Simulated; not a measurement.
# KTiPb3: one candidate structure, part 2 of 3

Aim: relax KTiPb3 from this start, hexagonal perovskite (2H) type (P6_3/mmc, No. 194), and see where it ends.

DFT PBE, scalar-relativistic, plane waves, PAW. Earlier steps stand in the parts before.

### 3 A loose first relaxation

Changes to input.yaml since step 2:

```diff
@@ -29 +29,6 @@
   eigenvalues: true
+relax:
+  adjacent_minimum: "off"
+  f_tol: 0.04
+  max_steps: 70
+  cell: { stress_tol: 0.4 }
```

The run is started by

```console
$ dft run input.yaml --threads 1 --pin off --max-ram 2560MiB --backend cpu --events-out ev --progress --plain --runs-dir out
```

Log:

```text
Warning: RAYON_NUM_THREADS=1 ignored (pool sized by the plan → 1); use --threads N
Engine: dft, x86_64-unknown-linux-gnu
Pseudopotentials: kind: paw
Pseudopotential: K, paw, valence charge 9, recommended cutoff 420 eV (normal), K.paw
Pseudopotential: Ti, paw, valence charge 12, recommended cutoff 420 eV (normal), Ti.paw
Pseudopotential: Pb, paw, valence charge 14, recommended cutoff 420 eV (normal), Pb.paw
Functional definition: PBE
  parameter kappa = 0.804
  parameter beta = 0.06672455060314922
  exchange = pbe_x(kappa = kappa, mu = beta*pi^2/3)
  correlation = pbe_c(beta = beta)
Crystal: 10 atoms, lattice volume = 292.116 Å³
Basis set: ecut = 420 eV, 5697 PW (Γ), exchange–correlation on 100×100×90 points (8 copies of the dense FFT grid, shifted against one another)
Bands: 76, of which v1, the nominal top of the filled ones, is band 63 counted from 1 (62 counted from 0)
Symmetry: 24 space group operations
Space group: P63/mmc (ITA 194), of the structure as read, at distance tolerance 6.6e-5 Å
k-points: 9 of 36
Non-local potential: K, projectors of the file, l = 0: 3, l = 1: 2, l = 2: 2
Non-local potential: Ti, projectors of the file, l = 0: 3, l = 1: 2, l = 2: 3, l = 3: 1
Non-local potential: Pb, projectors of the file, l = 0: 2, l = 1: 2, l = 2: 2, l = 3: 2
PAW form: soft (Blöchl's): semilocal exchange-correlation on the pseudo side does not see the compensation charge
PAW one-centre angular grid: K, 110 points (default); XC on 64 Gauss nodes
PAW one-centre angular grid: Ti, 590 points (default); XC on 64 Gauss nodes
PAW one-centre angular grid: Pb, 590 points (default); XC on 64 Gauss nodes
Initial density: superposition of atomic densities (neutral atoms: chi_scale 0, normalization atom), corrected by the library's trained network
Initial wavefunctions: pseudopotential atomic-orbital guess
Functional: x = pbe(κ = 0.804, μ = 0.2195149727645171), c = pbe(β = 0.06672455060314922)
SCF iter   1: F=—  HF=-79485.541953 eV  |F-HF|=—  |Δ(HF+E_count)|=         —  Δρ=9.77e-3  dr2=1.05e0  ethr=1.77e-3  ⟨swp⟩=9.6  Hψ=3503  notcnv=0
preconditioner: auto → Kerker (q_TF=auto, 2.372 Å⁻¹)  [metal: Δε(μ)=0.026 eV  Ē_g=13.810 eV  σ=0.100 eV  W_gap=0.14  n_scr=70 (ndim 8)  ℏωp=22.4 eV  f_vac=0.000  D(μ)=14.36/eV (n_scr^D=136)]
SCF iter   2: F=—  HF=-79485.418676 eV  |F-HF|=—  |Δ(HF+E_count)|=   1.23e-1  Δρ=5.36e-3  dr2=3.61e-1  ethr=8.37e-4  ⟨swp⟩=2.3  Hψ=849  notcnv=0  defer=9
SCF iter   3: F=—  HF=-79485.368030 eV  |F-HF|=—  |Δ(HF+E_count)|=   5.06e-2  Δρ=2.39e-3  dr2=3.38e-2  ethr=2.87e-4  ⟨swp⟩=2.9  Hψ=897  notcnv=0  defer=9
SCF iter   4: F=—  HF=-79485.367042 eV  |F-HF|=—  |Δ(HF+E_count)|=   9.88e-4  Δρ=8.57e-4  dr2=4.23e-3  ethr=2.68e-5  ⟨swp⟩=1.2  Hψ=665  notcnv=0  defer=9
SCF iter   5: F=—  HF=-79485.366907 eV  |F-HF|=—  |Δ(HF+E_count)|=   1.35e-4  Δρ=2.73e-4  dr2=3.64e-4  ethr=3.36e-6  ⟨swp⟩=1.9  Hψ=734  notcnv=0  defer=9
SCF iter   6: F=—  HF=-79485.366883 eV  |F-HF|=—  |Δ(HF+E_count)|=   2.38e-5  Δρ=1.04e-4  dr2=4.47e-5  ethr=2.89e-7  ⟨swp⟩=1.9  Hψ=774  notcnv=0  defer=9
SCF iter   7: F=—  HF=-79485.366781 eV  |F-HF|=—  |Δ(HF+E_count)|=   1.02e-4  Δρ=3.23e-5  dr2=6.92e-6  ethr=3.55e-8  ⟨swp⟩=2.0  Hψ=813  notcnv=0  defer=22
SCF iter   8: F=—  HF=-79485.366781 eV  |F-HF|=—  |Δ(HF+E_count)|=   3.30e-7  Δρ=8.51e-6  dr2=4.60e-7  ethr=5.49e-9  ⟨swp⟩=2.0  Hψ=784  notcnv=0  defer=22
SCF iter   9: F=-79485.366781 eV  HF=-79485.366781 eV  |F-HF|=5.20e-8  |Δ(HF+E_count)|=   5.37e-8  Δρ=3.50e-6  dr2=8.93e-8  ethr=7.94e-11  ⟨swp⟩=12.7  Hψ=3389  notcnv=0
SCF 1 converged in 9 iterations: F = -79485.366781 eV  dr2 = 8.93e-8
relax step   1: F+E_penalty+E_count = -79485.36678095 eV  Δ(F+E_penalty+E_count) = +0.000e0 eV  max|allowed force component| = 9.355e0 eV/Å  Δτ_max = 0.0000 Å  P = +21.989 GPa  Ω = 292.116 Å³  (9 SCF iters, dr2 threshold 1.00e-7 eV, accepted)
Crystal: 10 atoms, lattice volume = 306.142 Å³
Basis set: ecut = 420 eV, 5985 PW (Γ), exchange–correlation on 100×100×90 points (8 copies of the dense FFT grid, shifted against one another)
Initial density: handed on by an earlier stage of this run
Initial wavefunctions: those handed on with the density
iter 1 solved again at ethr=2.58e-4 eV; its pass at ethr=3.10e-3 eV (dr2=3.25e-1 eV) is discarded
SCF iter   1: F=—  HF=-79495.616715 eV  |F-HF|=—  |Δ(HF+E_count)|=         —  Δρ=8.56e-3  dr2=3.03e-1  ethr=2.58e-4  ⟨swp⟩=1.1  Hψ=4040  notcnv=0
preconditioner: auto → Kerker (q_TF=auto, 2.353 Å⁻¹)  [metal: Δε(μ)=0.047 eV  Ē_g=13.605 eV  σ=0.100 eV  W_gap=0.25  n_scr=70 (ndim 8)  ℏωp=21.8 eV  f_vac=0.000  D(μ)=13.78/eV (n_scr^D=130)]
SCF iter   2: F=—  HF=-79495.567092 eV  |F-HF|=—  |Δ(HF+E_count)|=   4.96e-2  Δρ=5.08e-3  dr2=1.26e-1  ethr=2.40e-4  ⟨swp⟩=1.2  Hψ=686  notcnv=0
SCF iter   3: F=—  HF=-79495.537212 eV  |F-HF|=—  |Δ(HF+E_count)|=   2.99e-2  Δρ=9.64e-4  dr2=7.11e-3  ethr=1.00e-4  ⟨swp⟩=2.9  Hψ=1278  notcnv=0
SCF iter   4: F=—  HF=-79495.536412 eV  |F-HF|=—  |Δ(HF+E_count)|=   8.00e-4  Δρ=2.65e-4  dr2=3.72e-4  ethr=5.65e-6  ⟨swp⟩=2.0  Hψ=815  notcnv=0
SCF iter   5: F=—  HF=-79495.536299 eV  |F-HF|=—  |Δ(HF+E_count)|=   1.13e-4  Δρ=1.09e-4  dr2=4.67e-5  ethr=2.95e-7  ⟨swp⟩=2.6  Hψ=1118  notcnv=0
SCF iter   6: F=—  HF=-79495.536293 eV  |F-HF|=—  |Δ(HF+E_count)|=   6.77e-6  Δρ=5.23e-5  dr2=7.28e-6  ethr=3.70e-8  ⟨swp⟩=2.0  Hψ=1258  notcnv=0
SCF iter   7: F=—  HF=-79495.536291 eV  |F-HF|=—  |Δ(HF+E_count)|=   1.38e-6  Δρ=1.61e-5  dr2=1.01e-6  ethr=5.78e-9  ⟨swp⟩=2.1  Hψ=1192  notcnv=0
SCF iter   8: F=-79495.536291 eV  HF=-79495.536291 eV  |F-HF|=5.01e-9  |Δ(HF+E_count)|=   7.17e-9  Δρ=4.03e-6  dr2=7.80e-8  ethr=7.94e-10  ⟨swp⟩=7.2  Hψ=2565  notcnv=0
SCF 2 converged in 8 iterations: F = -79495.536291 eV  dr2 = 7.80e-8
relax step   2: F+E_penalty+E_count = -79495.53629121 eV  Δ(F+E_penalty+E_count) = -1.017e1 eV  max|allowed force component| = 5.804e0 eV/Å  Δτ_max = 0.1949 Å  P = +9.128 GPa  Ω = 306.142 Å³  energy of the carried Pulay correction = -1.645e-3 eV  (8 SCF iters, dr2 threshold 1.00e-6 eV, accepted)
Crystal: 10 atoms, lattice volume = 306.632 Å³
iter 1 solved again at ethr=1.59e-4 eV; its pass at ethr=3.10e-3 eV (dr2=2.01e-1 eV) is discarded
SCF iter   1: F=—  HF=-79501.423174 eV  |F-HF|=—  |Δ(HF+E_count)|=         —  Δρ=7.97e-3  dr2=2.07e-1  ethr=1.59e-4  ⟨swp⟩=1.0  Hψ=3582  notcnv=0
preconditioner: auto → Kerker (q_TF=auto, 2.352 Å⁻¹)  [metal: Δε(μ)=0.091 eV  Ē_g=13.537 eV  σ=0.100 eV  W_gap=0.40  n_scr=70 (ndim 8)  ℏωp=21.8 eV  f_vac=0.000  D(μ)=9.27/eV (n_scr^D=70)]
SCF iter   2: F=—  HF=-79501.386818 eV  |F-HF|=—  |Δ(HF+E_count)|=   3.64e-2  Δρ=4.59e-3  dr2=6.64e-2  ethr=1.59e-4  ⟨swp⟩=1.0  Hψ=684  notcnv=0
SCF iter   3: F=—  HF=-79501.373099 eV  |F-HF|=—  |Δ(HF+E_count)|=   1.37e-2  Δρ=8.27e-4  dr2=5.31e-3  ethr=5.27e-5  ⟨swp⟩=2.2  Hψ=1142  notcnv=0
SCF iter   4: F=—  HF=-79501.372798 eV  |F-HF|=—  |Δ(HF+E_count)|=   3.01e-4  Δρ=2.84e-4  dr2=5.27e-4  ethr=4.21e-6  ⟨swp⟩=2.0  Hψ=790  notcnv=0
SCF iter   5: F=—  HF=-79501.372621 eV  |F-HF|=—  |Δ(HF+E_count)|=   1.77e-4  Δρ=1.51e-4  dr2=5.00e-5  ethr=4.18e-7  ⟨swp⟩=2.0  Hψ=892  notcnv=0
SCF iter   6: F=—  HF=-79501.372608 eV  |F-HF|=—  |Δ(HF+E_count)|=   1.35e-5  Δρ=3.75e-5  dr2=6.76e-6  ethr=3.97e-8  ⟨swp⟩=2.0  Hψ=1260  notcnv=0
SCF iter   7: F=-79501.372607 eV  HF=-79501.372607 eV  |F-HF|=2.71e-7  |Δ(HF+E_count)|=   8.01e-7  Δρ=9.30e-6  dr2=5.73e-7  ethr=7.94e-10  ⟨swp⟩=8.0  Hψ=3003  notcnv=0
SCF 3 converged in 7 iterations: F = -79501.372607 eV  dr2 = 5.73e-7
relax step   3: F+E_penalty+E_count = -79501.37260675 eV  Δ(F+E_penalty+E_count) = -5.836e0 eV  max|allowed force component| = 4.056e0 eV/Å  Δτ_max = 0.1947 Å  P = +3.626 GPa  Ω = 306.632 Å³  energy of the carried Pulay correction = -1.701e-3 eV  (7 SCF iters, dr2 threshold 1.00e-6 eV, accepted)
[... from here on, the SCF cycles and remarks between the steps are left out ...]
relax step   4: F+E_penalty+E_count = -79505.00594190 eV  Δ(F+E_penalty+E_count) = -3.633e0 eV  max|allowed force component| = 2.046e0 eV/Å  Δτ_max = 0.1947 Å  P = +1.820 GPa  Ω = 303.500 Å³  energy of the carried Pulay correction = -1.341e-3 eV  (6 SCF iters, dr2 threshold 1.00e-6 eV, accepted)
relax step   5: F+E_penalty+E_count = -79506.19616511 eV  Δ(F+E_penalty+E_count) = -1.190e0 eV  max|allowed force component| = 9.559e-1 eV/Å  Δτ_max = 0.1939 Å  P = +3.426 GPa  Ω = 300.374 Å³  energy of the carried Pulay correction = -9.777e-4 eV  (7 SCF iters, dr2 threshold 1.00e-6 eV, accepted)
relax step   6: F+E_penalty+E_count = -79507.01775937 eV  Δ(F+E_penalty+E_count) = -8.216e-1 eV  max|allowed force component| = 2.109e-1 eV/Å  Δτ_max = 0.0070 Å  P = +1.353 GPa  Ω = 310.226 Å³  energy of the carried Pulay correction = -2.109e-3 eV  (7 SCF iters, dr2 threshold 1.00e-6 eV, accepted)
relax step   7: F+E_penalty+E_count = -79507.58824842 eV  Δ(F+E_penalty+E_count) = -5.705e-1 eV  max|allowed force component| = 1.810e-1 eV/Å  Δτ_max = 0.0300 Å  P = +0.940 GPa  Ω = 314.041 Å³  energy of the carried Pulay correction = -2.537e-3 eV  (7 SCF iters, dr2 threshold 1.00e-6 eV, accepted)
relax step   8: F+E_penalty+E_count = -79507.85103427 eV  Δ(F+E_penalty+E_count) = -2.628e-1 eV  max|allowed force component| = 6.218e-2 eV/Å  Δτ_max = 0.0193 Å  P = +0.836 GPa  Ω = 316.209 Å³  energy of the carried Pulay correction = -2.778e-3 eV  (7 SCF iters, dr2 threshold 1.00e-6 eV, accepted)
relax step   9: F+E_penalty+E_count = -79507.85377950 eV  Δ(F+E_penalty+E_count) = -2.745e-3 eV  max|allowed force component| = 1.690e-1 eV/Å  Δτ_max = 0.0014 Å  P = -0.726 GPa  Ω = 329.016 Å³  energy of the carried Pulay correction = -4.168e-3 eV  (7 SCF iters, dr2 threshold 1.00e-6 eV, accepted)
relax step  10: F+E_penalty+E_count = -79507.87082224 eV  Δ(F+E_penalty+E_count) = -1.704e-2 eV  max|allowed force component| = 1.518e-2 eV/Å  Δτ_max = 0.0063 Å  P = -0.003 GPa  Ω = 323.563 Å³  energy of the carried Pulay correction = -3.583e-3 eV  (6 SCF iters, dr2 threshold 1.00e-6 eV, accepted)
relax step  11: F+E_penalty+E_count = -79507.92564201 eV  Δ(F+E_penalty+E_count) = -5.482e-2 eV  max|allowed force component| = 1.243e-2 eV/Å  Δτ_max = 0.0000 Å  P = +0.346 GPa  Ω = 323.563 Å³  stress off target by 4.90e-1 GPa  SCF on the basis re-selected at this cell (its energy is not comparable with the rows above)  (6 SCF iters)
relax step  12: F+E_penalty+E_count = -79507.93472038 eV  Δ(F+E_penalty+E_count) = -9.078e-3 eV  max|allowed force component| = 3.958e-3 eV/Å  Δτ_max = 0.0069 Å  P = +0.104 GPa  Ω = 327.272 Å³  energy of the carried Pulay correction = -3.447e-4 eV  (6 SCF iters, dr2 threshold 6.00e-7 eV, accepted)
iter 1 solved again at ethr=8.99e-8 eV; its pass at ethr=3.10e-3 eV (dr2=1.13e-4 eV) is discarded
SCF iter   1: F=—  HF=-79507.935600 eV  |F-HF|=—  |Δ(HF+E_count)|=         —  Δρ=4.88e-5  dr2=5.66e-7  ethr=8.99e-8  ⟨swp⟩=3.6  Hψ=5022  notcnv=0
preconditioner: auto → Kerker (q_TF=auto, 2.327 Å⁻¹)  [metal: Δε(μ)=0.016 eV  Ē_g=13.503 eV  σ=0.100 eV  W_gap=0.09  n_scr=68 (ndim 8)  ℏωp=21.1 eV  f_vac=0.000  D(μ)=12.42/eV (n_scr^D=112)]
SCF iter   2: F=—  HF=-79507.934987 eV  |F-HF|=—  |Δ(HF+E_count)|=   6.12e-4  Δρ=2.49e-5  dr2=2.24e-7  ethr=4.49e-10  ⟨swp⟩=3.0  Hψ=1351  notcnv=0
SCF iter   3: F=—  HF=-79507.935013 eV  |F-HF|=—  |Δ(HF+E_count)|=   2.61e-5  Δρ=2.68e-6  dr2=3.16e-8  ethr=1.78e-10  ⟨swp⟩=2.0  Hψ=1178  notcnv=0
SCF iter   4: F=—  HF=-79507.935013 eV  |F-HF|=—  |Δ(HF+E_count)|=   6.08e-8  Δρ=1.87e-6  dr2=7.80e-9  ethr=2.50e-11  ⟨swp⟩=2.0  Hψ=1059  notcnv=0
iter 5 did not close the SCF: its close was put off for the readings that it lacked (scf_convergence_deferred on its scf_iter line)
SCF iter   5: F=-79507.935013 eV  HF=-79507.935013 eV  |F-HF|=3.35e-10  |Δ(HF+E_count)|=   8.34e-8  Δρ=2.39e-7  dr2=4.66e-10  ethr=6.19e-12  ⟨swp⟩=2.0  Hψ=1183  notcnv=0
SCF iter   6: F=-79507.935013 eV  HF=-79507.935013 eV  |F-HF|=5.82e-11  |Δ(HF+E_count)|=  5.68e-10  Δρ=6.76e-8  dr2=9.16e-11  ethr=1.00e-12  ⟨swp⟩=3.1  Hψ=2010  notcnv=0
SCF 13 converged in 6 iterations: F = -79507.935013 eV  dr2 = 9.16e-11
relax step  13: F+E_penalty+E_count = -79507.93501341 eV  Δ(F+E_penalty+E_count) = -2.930e-4 eV  max|allowed force component| = 3.881e-3 eV/Å  Δτ_max = 0.0000 Å  P = +0.103 GPa  Ω = 327.272 Å³  stress off target by 1.39e-1 GPa  SCF on the basis re-selected at this cell (its energy is not comparable with the rows above)  (6 SCF iters)
basis re-selected at this cell: Δ(F+E_penalty+E_count) = -2.930e-4 eV, ΔP = -0.001 GPa vs the last step (what re-selecting the basis moved, of the pressure what is left beyond the Pulay correction that the steps carried, after the strain that the cell walked since its last selection, with what the two solves' SCF thresholds leave and, on support functions, any second-order correction that the steps lacked; it is no measure of the basis error at this ecutwfc). This SCF's stress stands 1.39e-1 GPa from its target on what of the cell is left free (relax.cell.stress_tol is 4.00e-1 GPa) and its largest allowed force component is 3.88e-3 eV/Å (relax.f_tol is 4.00e-2 eV/Å): within both
SCF converged after 6 iterations
Free energy (F): -79507.935013 eV
Harris-Foulkes:  -79507.935013 eV  (|F-HF|=5.82e-11)
Internal energy: -79507.872930 eV  (E = F + TS)
E sigma→0 (E₀):  -79507.903972 eV
Entropy (-TS):   -0.062083 eV (-6.208 meV/atom)
Fermi energy:    8.115922 eV
--- Per-component energies (eV) ---
  E_band       = -1057.885951
  E_kinetic    = 2786.595241
  E_local      = -10750.551483  (includes V_loc(G=0)·N_el)
  E_nonlocal   = 2144.744177
  E_hartree    = 4273.684965
  E_xc         = -1781.561578
  E_vxc        = -1358.404846  (∫ρ·V_xc dr)
  E_paw        = -66104.133231  (= ΣΔE_a)
  E_vpaw       = -2427.639367  (= ΣTr[D̂ρ^β])
  E_aug_tail   = 0.000566  (compensation charges beyond the density's cutoff)
  E_ewald      = -10076.651587
  E_smearing   = -0.062083  (= −TS)
  E_closure    = 0.000000  (closes the sum)
  Σ components = -79507.935013   (vs F -79507.935013, Δ=0.00e0)
--- Forces (eV/Å), atoms counted from 1 ---
  atom   1  K     -0.00000000    -0.00000000     0.00000000
  atom   2  K     -0.00000000    -0.00000000     0.00000000
  atom   3  Ti    -0.00000000     0.00000000     0.00000000
  atom   4  Ti     0.00000000    -0.00000000    -0.00000000
  atom   5  Pb     0.00000000     0.00388081     0.00000000
  atom   6  Pb    -0.00336088     0.00194041     0.00000000
  atom   7  Pb    -0.00000000    -0.00388081    -0.00000000
  atom   8  Pb     0.00336088    -0.00194041    -0.00000000
  atom   9  Pb    -0.00336088    -0.00194041     0.00000000
  atom  10  Pb     0.00336088     0.00194041    -0.00000000
  max |Σ_I F_I| component: 1.04e-17 eV/Å
--- Stress (GPa, compression-positive) ---
        0.139388      -0.000000      -0.000000
        0.000000       0.139388       0.000000
       -0.000000       0.000000       0.029261
  P = ⅓ Tr σ = 0.1027 GPa (1.027 kbar)
--- Band table (eV; the first three rows and the last of 9) ---
  k-point 0: bands = ["-49.6704", "-49.6704", "-26.0085", "-26.0085", "-26.0084", "-26.0084", "-25.7343", "-25.7343", "-24.4865", "-23.6924", "-9.6624", "-8.7833", "-8.7410", "-8.7080", "-8.7080", "-8.7026", "-8.7026", "-8.5894", "-8.5586", "-8.5026", "-8.4880", "-8.4880", "-8.4755", "-8.4727", "-8.4727", "-8.4674", "-8.4674", "-8.4354", "-8.4354", "-8.3972", "-8.3785", "-8.3785", "-8.3578", "-8.3578", "-8.3346", "-8.3346", "-8.3327", "-8.3203", "-8.3203", "-8.2936", "-8.2665", "-7.7773", "-7.7773", "-7.1372", "-7.1372", "-6.0278", "-2.0738", "-1.1714", "0.6015", "0.6015", "0.7739", "0.7739", "4.8194", "6.4103", "6.7674", "6.7674", "6.9748", "7.4174", "7.4174", "7.4286", "7.4286", "7.6799", "7.6799", "8.1265", "8.3558", "8.4112", "8.4112", "8.5338", "8.6476", "8.6476", "9.5748", "10.1286", "10.1286", "10.5434", "10.5434", "10.6567"]
  k-point 1: bands = ["-49.6704", "-49.6704", "-26.0084", "-26.0084", "-26.0084", "-26.0084", "-25.7346", "-25.7346", "-24.3808", "-23.8208", "-9.2168", "-8.7811", "-8.7254", "-8.7066", "-8.7066", "-8.7027", "-8.7027", "-8.5906", "-8.5697", "-8.4947", "-8.4843", "-8.4843", "-8.4761", "-8.4735", "-8.4735", "-8.4612", "-8.4612", "-8.4390", "-8.4390", "-8.3902", "-8.3771", "-8.3771", "-8.3625", "-8.3625", "-8.3466", "-8.3314", "-8.3314", "-8.3211", "-8.3211", "-8.2856", "-8.2686", "-7.6917", "-7.6917", "-7.2394", "-7.2394", "-6.6475", "-1.8656", "-1.1874", "0.6761", "0.6761", "0.8013", "0.8013", "5.0774", "5.1600", "6.4474", "6.4474", "6.5240", "6.5240", "6.6579", "7.5083", "7.6174", "7.6174", "8.2656", "8.2656", "8.4818", "8.4818", "8.5784", "8.6108", "8.8949", "8.8949", "9.5232", "9.5232", "9.9379", "10.4629", "10.4629", "10.7156"]
  k-point 2: bands = ["-49.6704", "-49.6704", "-26.0084", "-26.0084", "-26.0084", "-26.0084", "-25.7349", "-25.7349", "-24.1121", "-24.1121", "-8.7862", "-8.7862", "-8.7041", "-8.7041", "-8.7041", "-8.7041", "-8.5879", "-8.5879", "-8.4827", "-8.4827", "-8.4773", "-8.4773", "-8.4773", "-8.4773", "-8.4489", "-8.4489", "-8.4489", "-8.4489", "-8.3715", "-8.3715", "-8.3715", "-8.3715", "-8.3710", "-8.3710", "-8.3251", "-8.3251", "-8.3251", "-8.3251", "-8.2750", "-8.2750", "-7.9702", "-7.9702", "-7.4738", "-7.4738", "-7.4738", "-7.4738", "-1.4293", "-1.4293", "0.7921", "0.7921", "0.7921", "0.7921", "4.8469", "4.8469", "6.1393", "6.1393", "6.1393", "6.1393", "6.6690", "6.6690", "8.1108", "8.1108", "8.1108", "8.1108", "8.4304", "8.4304", "8.4304", "8.4304", "8.5147", "8.5147", "10.2426", "10.2426", "10.2426", "10.2426", "10.9854", "10.9854"]
  k-point 8: bands = ["-49.6704", "-49.6704", "-26.0084", "-26.0084", "-26.0084", "-26.0084", "-25.7349", "-25.7349", "-24.1121", "-24.1121", "-8.7876", "-8.7876", "-8.6993", "-8.6993", "-8.6991", "-8.6991", "-8.5981", "-8.5981", "-8.4862", "-8.4862", "-8.4707", "-8.4707", "-8.4702", "-8.4702", "-8.4469", "-8.4469", "-8.4446", "-8.4446", "-8.3820", "-8.3820", "-8.3690", "-8.3690", "-8.3672", "-8.3672", "-8.3369", "-8.3369", "-8.3281", "-8.3281", "-8.2802", "-8.2802", "-7.9559", "-7.9559", "-7.4773", "-7.4773", "-7.4762", "-7.4762", "-1.3784", "-1.3784", "0.6597", "0.6597", "0.7630", "0.7630", "4.9573", "4.9573", "6.2764", "6.2764", "6.7153", "6.7153", "7.2919", "7.2919", "7.4841", "7.4841", "7.7200", "7.7200", "8.3053", "8.3053", "8.3714", "8.3714", "8.6857", "8.6857", "9.3642", "9.3642", "9.5258", "9.5258", "10.8394", "10.8394"]
--- Relaxed structure (11 steps of the walk, 11 accepted, 2 SCFs on fresh bases) ---
  F+E_penalty+E_count = -79507.93501341 eV   max|allowed force component| = 3.881e-3 eV/Å   (the final SCF, on the basis selected at the relaxed cell)
  cell:  # Å, volume = 327.2720 Å³
    - [8.52854761269341, 2.9811197166696347e-33, 0.0]
    - [-4.264273806346705, 7.38593888997762, 0.0]
    - [0.0, 0.0, 5.195507744956376]
  atoms:
    - { symbol: K, position: [-7.50484383079184e-19, -4.3687467412009715e-19, 0.5] }
    - { symbol: K, position: [-7.504843830791838e-19, -4.368746741200969e-19, -1.29187647845008e-34] }
    - { symbol: Ti, position: [0.33333333333333337, 0.6666666666666669, 0.75] }
    - { symbol: Ti, position: [0.6666666666666667, 0.33333333333333337, 0.25] }
    - { symbol: Pb, position: [0.21262431430410808, 0.4252486286082163, 0.25] }
    - { symbol: Pb, position: [0.7873756856958917, 0.21262431430410805, 0.75] }
    - { symbol: Pb, position: [0.7873756856958921, 0.574751371391784, 0.75] }
    - { symbol: Pb, position: [0.21262431430410808, 0.7873756856958921, 0.25] }
    - { symbol: Pb, position: [0.5747513713917839, 0.7873756856958921, 0.25] }
    - { symbol: Pb, position: [0.4252486286082161, 0.21262431430410805, 0.75] }
```

Run time: 2.3 min. Hardware: 1 thread of Oxide Virtual Turin-like (Zen 5), shared host; peak memory 0.71 GiB.

Relaxation path:

```csv
step,energy from step 1 (eV/cell),largest force component (eV/Å),pressure (GPa),volume (Å³)
1,0.0000,9.3553,21.99,292.12
2,-10.1695,5.8038,9.13,306.14
3,-16.0058,4.0559,3.63,306.63
4,-19.6392,2.0457,1.82,303.50
5,-20.8294,0.9559,3.43,300.37
6,-21.6510,0.2109,1.35,310.23
7,-22.2215,0.1810,0.94,314.04
8,-22.4843,0.0622,0.84,316.21
9,-22.4870,0.1690,-0.73,329.02
10,-22.5040,0.0152,0.00,323.56
11,-22.5589,0.0124,0.35,323.56
12,-22.5679,0.0040,0.10,327.27
13,-22.5682,0.0039,0.10,327.27
```

Step 1 is the start. Steps 11, 13 each repeat the geometry before them on a plane-wave basis chosen anew, so the energy can jump there without any move.

|  | before | after | change |
| --- | --- | --- | --- |
| a (Å) | 7.336 | 8.529 | +16.3 % |
| b (Å) | 7.336 | 8.529 | +16.3 % |
| c (Å) | 6.268 | 5.196 | -17.1 % |
| volume (Å³/atom) | 29.21 | 32.73 | +12.0 % |
| shortest distance (Å) | 2.428 | 2.598 | +7.0 % |
| space group (0.01 Å) | P6_3/mmc | P6_3/mmc | same |

Forces and stress were held to the start's 24 operations: a distortion of lower symmetry was not tested.

(Continued in part 3 of 3.)
